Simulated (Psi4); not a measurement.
**GeSiH4 (SMILES [SiH3][GeH]): UTPSSh/def2-TZVP**

Aim: the energy change on altering one bond length of GeSiH4 at UTPSSh/def2-TZVP, from 2 runs. 

The results are computed with Psi4 1.11.

2 further runs of the same task are left out: 2 set aside as unsound or not needed.

### 1 Starting point

The species is GeSiH4 (6 atoms), meant as a triplet with charge 0. As SMILES, `[SiH3][GeH]`. Geometry: a GFN2-xTB relaxation, a rough one for these elements and not checked as a minimum.

Bond lengths: Si1–Ge2 2.352 Å, Si1–H3 1.473 Å, Si1–H4 1.463 Å, Si1–H5 1.473 Å, Ge2–H6 1.598 Å. Angles: Si1–Ge2–H6 106.0°, Ge2–Si1–H3 114.0°, Ge2–Si1–H4 102.6°, Ge2–Si1–H5 114.0°, H3–Si1–H4 110.2°, H3–Si1–H5 106.0°, H4–Si1–H5 110.2°.

### 2 Energy and gradient at UTPSSh/def2-TZVP

The input, geh4si.json:

```json
{
 "schema_name": "qcschema_input",
 "schema_version": 1,
 "molecule": {
  "schema_name": "qcschema_molecule",
  "schema_version": 2,
  "symbols": ["Si", "Ge", "H", "H", "H", "H"],
  "geometry": [-0.53520823, -0.47496376, -0.99681163, 1.65277337, -0.36093769, 2.86932235, -3.0994721, 0.6037297, -0.87794786, -0.66244349, -3.18352712, -1.53545917, 0.76076594, 0.85859706, -3.06921758, 1.88358451, 2.5571018, 3.61011389],
  "molecular_charge": 0,
  "molecular_multiplicity": 3,
  "fix_symmetry": "c1",
  "fix_com": true,
  "fix_orientation": true
 },
 "driver": "gradient",
 "model": {
  "method": "tpssh",
  "basis": "def2-TZVP"
 },
 "keywords": {
  "reference": "uks",
  "puream": true,
  "e_convergence": 1e-09,
  "d_convergence": 1e-08,
  "scf_type": "pk",
  "dft_radial_points": 99,
  "dft_spherical_points": 590,
  "maxiter": 200,
  "scf_properties": ["MAYER_INDICES", "MULLIKEN_CHARGES", "LOWDIN_CHARGES"]
 }
}
```

Launch:

```sh
$ psi4 --qcschema geh4si.json -n 1 --memory 1600MB
```

stdout:

```text
[...]
  Running in c1 symmetry.
[...]
  Nuclear repulsion =  145.968847630838070
[...]
  Multiplicity = 3
[...]
  Nalpha       = 26
  Nbeta        = 24
[...]
    Number of basis functions: 109
[...]
   @UKS iter   1: -2367.19558936832027   -1.81965e+00   2.86019e-02 DIIS/ADIIS
[...]
   @UKS iter  14: -2368.81508450698948   -6.36646e-12   3.73761e-09 DIIS
[...]
   @S^2 Observed:                2.004290578E+00
[...]
    Orbital Energies [Eh]
    ---------------------
    Alpha Occupied:
       1A   -398.469220     2A    -65.990494     3A    -49.582837
       4A    -44.075738     5A    -44.075675     6A    -44.073773
       7A     -6.151266     8A     -5.223606     9A     -4.319172
      10A     -4.318130    11A     -4.313793    12A     -3.572326
      13A     -3.569438    14A     -3.569342    15A     -1.153737
      16A     -1.153363    17A     -1.151394    18A     -1.149051
      19A     -1.148836    20A     -0.561181    21A     -0.481628
      22A     -0.358212    23A     -0.352321    24A     -0.302381
      25A     -0.252166    26A     -0.188157
    Alpha Virtual:
[...]
  @UKS Final Energy: -2368.81508450698948
   => Energetics <=
    Nuclear Repulsion Energy =            145.9688476308380700
    One-Electron Energy =               -3588.9763393953098785
    Two-Electron Energy =                1165.6862562559301750
    DFT Exchange-Correlation Energy =     -91.4938489984476462
    Empirical Dispersion Energy =           0.0000000000000000
    VV10 Nonlocal Energy =                  0.0000000000000000
    Total Energy =                      -2368.8150845069890238
[...]
 Multipole Moments:
 ------------------------------------------------------------------------------------
     Multipole            Electronic (a.u.)      Nuclear  (a.u.)        Total (a.u.)
 ------------------------------------------------------------------------------------
 L = 1.  Multiply by 2.5417464519 to convert [e a0] to [Debye]
 Dipole X            :        -44.3019969           44.2782675           -0.0237294
 Dipole Y            :         17.2620728          -17.3635973           -0.1015245
 Dipole Z            :        -76.0438880           75.9904417           -0.0534463
 Magnitude           :                                                    0.1171615
[...]
  Mulliken Charges: (a.u.)
   Center  Symbol    Alpha    Beta     Spin     Total
       1    SI     7.04918  6.87618  0.17300  0.07465
       2    GE    16.87549 15.16321  1.71228 -0.03870
       3     H     0.52679  0.48329  0.04349 -0.01008
       4     H     0.50564  0.51273 -0.00709 -0.01836
       5     H     0.52678  0.48329  0.04349 -0.01007
       6     H     0.51613  0.48131  0.03482  0.00256
   Total alpha = 26.00000, Total beta = 24.00000, Total charge = -0.00000
  Lowdin Charges: (a.u.)
   Center  Symbol    Alpha    Beta     Spin     Total
[...]
  -Total Gradient:
     Atom            X                  Y                   Z
    ------   -----------------  -----------------  -----------------
       1        0.001312103086     0.008075385745     0.003213828231
       2        0.000945035841    -0.023861484726    -0.001078951425
       3        0.003777973531    -0.001081727389    -0.003752991793
       4        0.002877475940     0.006024346630     0.005774259072
       5       -0.005026766580    -0.001663678588     0.001253861903
       6       -0.003886497418     0.012511420556    -0.005410693670
[...]
```

The result, in JSON:

```text
{
 "driver": "gradient",
 "model": {
  "method": "tpssh",
  "basis": "def2-TZVP"
 },
 "success": true,
 "return_result": [0.0013121030858166734, 0.008075385745218839, 0.003213828231418678, 0.0009450358413288229, -0.023861484726175386, -0.0010789514247417226, 0.0037779735314041885, -0.0010817273887201093, -0.0037529917927881973, 0.0028774759400504225, 0.006024346629510402, 0.005774259071706877, -0.005026766579868315, -0.0016636785881616323, 0.0012538619032227971, -0.0038864974181904797, 0.012511420556007319, -0.005410693670333144],
 "properties": {
  "calcinfo_nbasis": 109,
  "calcinfo_nmo": 109,
  "calcinfo_nalpha": 26,
  "calcinfo_nbeta": 24,
  "calcinfo_natom": 6,
  "nuclear_repulsion_energy": 145.96884763083807,
  "return_energy": -2368.8150845069895,
  "return_gradient": [0.0013121030858166734, 0.008075385745218839, 0.003213828231418678, 0.0009450358413288229, -0.023861484726175386, -0.0010789514247417226, 0.0037779735314041885, -0.0010817273887201093, -0.0037529917927881973, 0.0028774759400504225, 0.006024346629510402, 0.005774259071706877, -0.005026766579868315, -0.0016636785881616323, 0.0012538619032227971, -0.0038864974181904797, 0.012511420556007319, -0.005410693670333144],
  "scf_one_electron_energy": -3588.97633939531,
  "scf_two_electron_energy": 1165.6862562559302,
  "scf_xc_energy": -91.49384899844765,
  "scf_dipole_moment": [-0.023729442349264218, -0.10152448791235003, -0.05344632068809574],
  "scf_total_energy": -2368.8150845069895,
  "scf_total_gradient": [0.0013121030858166734, 0.008075385745218839, 0.003213828231418678, 0.0009450358413288229, -0.023861484726175386, -0.0010789514247417226, 0.0037779735314041885, -0.0010817273887201093, -0.0037529917927881973, 0.0028774759400504225, 0.006024346629510402, 0.005774259071706877, -0.005026766579868315, -0.0016636785881616323, 0.0012538619032227971, -0.0038864974181904797, 0.012511420556007319, -0.005410693670333144],
  "scf_iterations": 14
 }
}
```

Run time: 3.1 min. Hardware: 1 thread of Intel Xeon Platinum 8259CL at 2.50GHz (Skylake/Cascade Lake), shared host; peak memory 0.62 GiB.

### 3 The distorted shape at the same level

The input, geh4si.py:

```python
import psi4

psi4.set_memory('1600 MB')
psi4.set_num_threads(1)
psi4.core.set_output_file('geh4si.out', False)

geom = psi4.geometry("""
0 3
Si
Ge 1 2.351552
H 1 2.2102 2 113.97598
H 1 1.462928 3 110.21165 2 114.65626
H 1 1.473433 4 110.22133 2 121.69257
H 2 1.597817 1 106.01471 4 179.95546
symmetry c1
no_reorient
no_com
""")

psi4.set_options({
    'basis': 'def2-TZVP',
    'reference': 'uks',
    'puream': True,
    'e_convergence': 1e-09,
    'd_convergence': 1e-08,
    'scf_type': 'pk',
    'dft_radial_points': 99,
    'dft_spherical_points': 590,
    'maxiter': 200,
})

result, w = psi4.gradient('tpssh', return_wfn=True)
print('gradient / Eh bohr^-1')
print(result.np.round(6))
print(f'energy = {w.energy():.10f} Eh')
```

Launch:

```sh
$ python geh4si.py
```

geh4si.out, cut to the lines that bear on the results:

```text
[...]
  Running in c1 symmetry.
[...]
  Nuclear repulsion =  143.389294760296167
[...]
  Multiplicity = 3
[...]
  Nalpha       = 26
  Nbeta        = 24
[...]
    Number of basis functions: 109
[...]
   @UKS iter   1: -2366.67527635637953   -1.42173e+00   2.98153e-02 ADIIS/DIIS
[...]
   @UKS iter  19: -2368.74954258331763   -2.27374e-12   6.51162e-09 DIIS
[...]
   @S^2 Observed:                2.037797060E+00
[...]
  @UKS Final Energy: -2368.74954258331763
   => Energetics <=
    Nuclear Repulsion Energy =            143.3892947602961669
    One-Electron Energy =               -3583.3283987288132266
    Two-Electron Energy =                1162.5732099302222196
    DFT Exchange-Correlation Energy =     -91.3836485450230072
    Empirical Dispersion Energy =           0.0000000000000000
    VV10 Nonlocal Energy =                  0.0000000000000000
    Total Energy =                      -2368.7495425833176341
[...]
 Multipole Moments:
 ------------------------------------------------------------------------------------
     Multipole            Electronic (a.u.)      Nuclear  (a.u.)        Total (a.u.)
 ------------------------------------------------------------------------------------
 L = 1.  Multiply by 2.5417464519 to convert [e a0] to [Debye]
 Dipole X            :         -1.2940801            1.2278479           -0.0662322
 Dipole Y            :         -1.7251585            1.3489970           -0.3761614
 Dipole Z            :         12.0888182          -11.8812225            0.2075957
 Magnitude           :                                                    0.4347184
[...]
  -Total Gradient:
     Atom            X                  Y                   Z
    ------   -----------------  -----------------  -----------------
       1        0.007156889253    -0.041858489311     0.012365440351
       2       -0.020224662262    -0.013071922203     0.005481751390
       3        0.000289907871     0.047725361614    -0.021774903006
       4        0.005200772080     0.000983819388     0.008773301074
       5       -0.003131897322    -0.000323461838     0.001214551025
       6        0.010712148608     0.006543085684    -0.006059172228
[...]
```

On the terminal:

```text
gradient / Eh bohr^-1
[[ 0.007157 -0.041858  0.012365]
 [-0.020225 -0.013072  0.005482]
 [ 0.00029   0.047725 -0.021775]
 [ 0.005201  0.000984  0.008773]
 [-0.003132 -0.000323  0.001215]
 [ 0.010712  0.006543 -0.006059]]
energy = -2368.7495425833 Eh
```

Run time: 3.8 min. Hardware: 1 thread of Intel Xeon Platinum 8259CL at 2.50GHz (Skylake/Cascade Lake), shared host; peak memory 0.61 GiB.

### 4 Summary of results

At UTPSSh/def2-TZVP:

| quantity | value |
| --- | --- |
| first shape: total energy | -2368.81508 Eh |
| first shape: dipole moment | 0.30 D |
| first shape: HOMO energy (highest over α and β) | -5.12 eV |
| first shape: LUMO energy (lowest over α and β) | -4.36 eV |
| first shape: ⟨S²⟩ | 2.004 |
| first shape: largest force on an atom | 1.229 eV/Å |
| distorted shape: total energy | -2368.74954 Eh |
| distorted shape: dipole moment | 1.10 D |
| distorted shape: HOMO energy (highest over α and β) | -5.34 eV |
| distorted shape: LUMO energy (lowest over α and β) | -4.58 eV |
| distorted shape: ⟨S²⟩ | 2.038 |
| distorted shape: largest force on an atom | 2.698 eV/Å |
| energy change with the Si1–H3 bond stretched from 1.473 to 2.210 Å | 1.783 eV |

In words: With the Si1–H3 bond stretched from 1.473 to 2.210 Å the energy rises by 1.78 eV (172 kJ/mol). The first shape isn't relaxed at this level, so the change isn't measured from a minimum. The largest force (first shape) is 1.23 eV/Å: the shape isn't a stationary point for this species at this level.
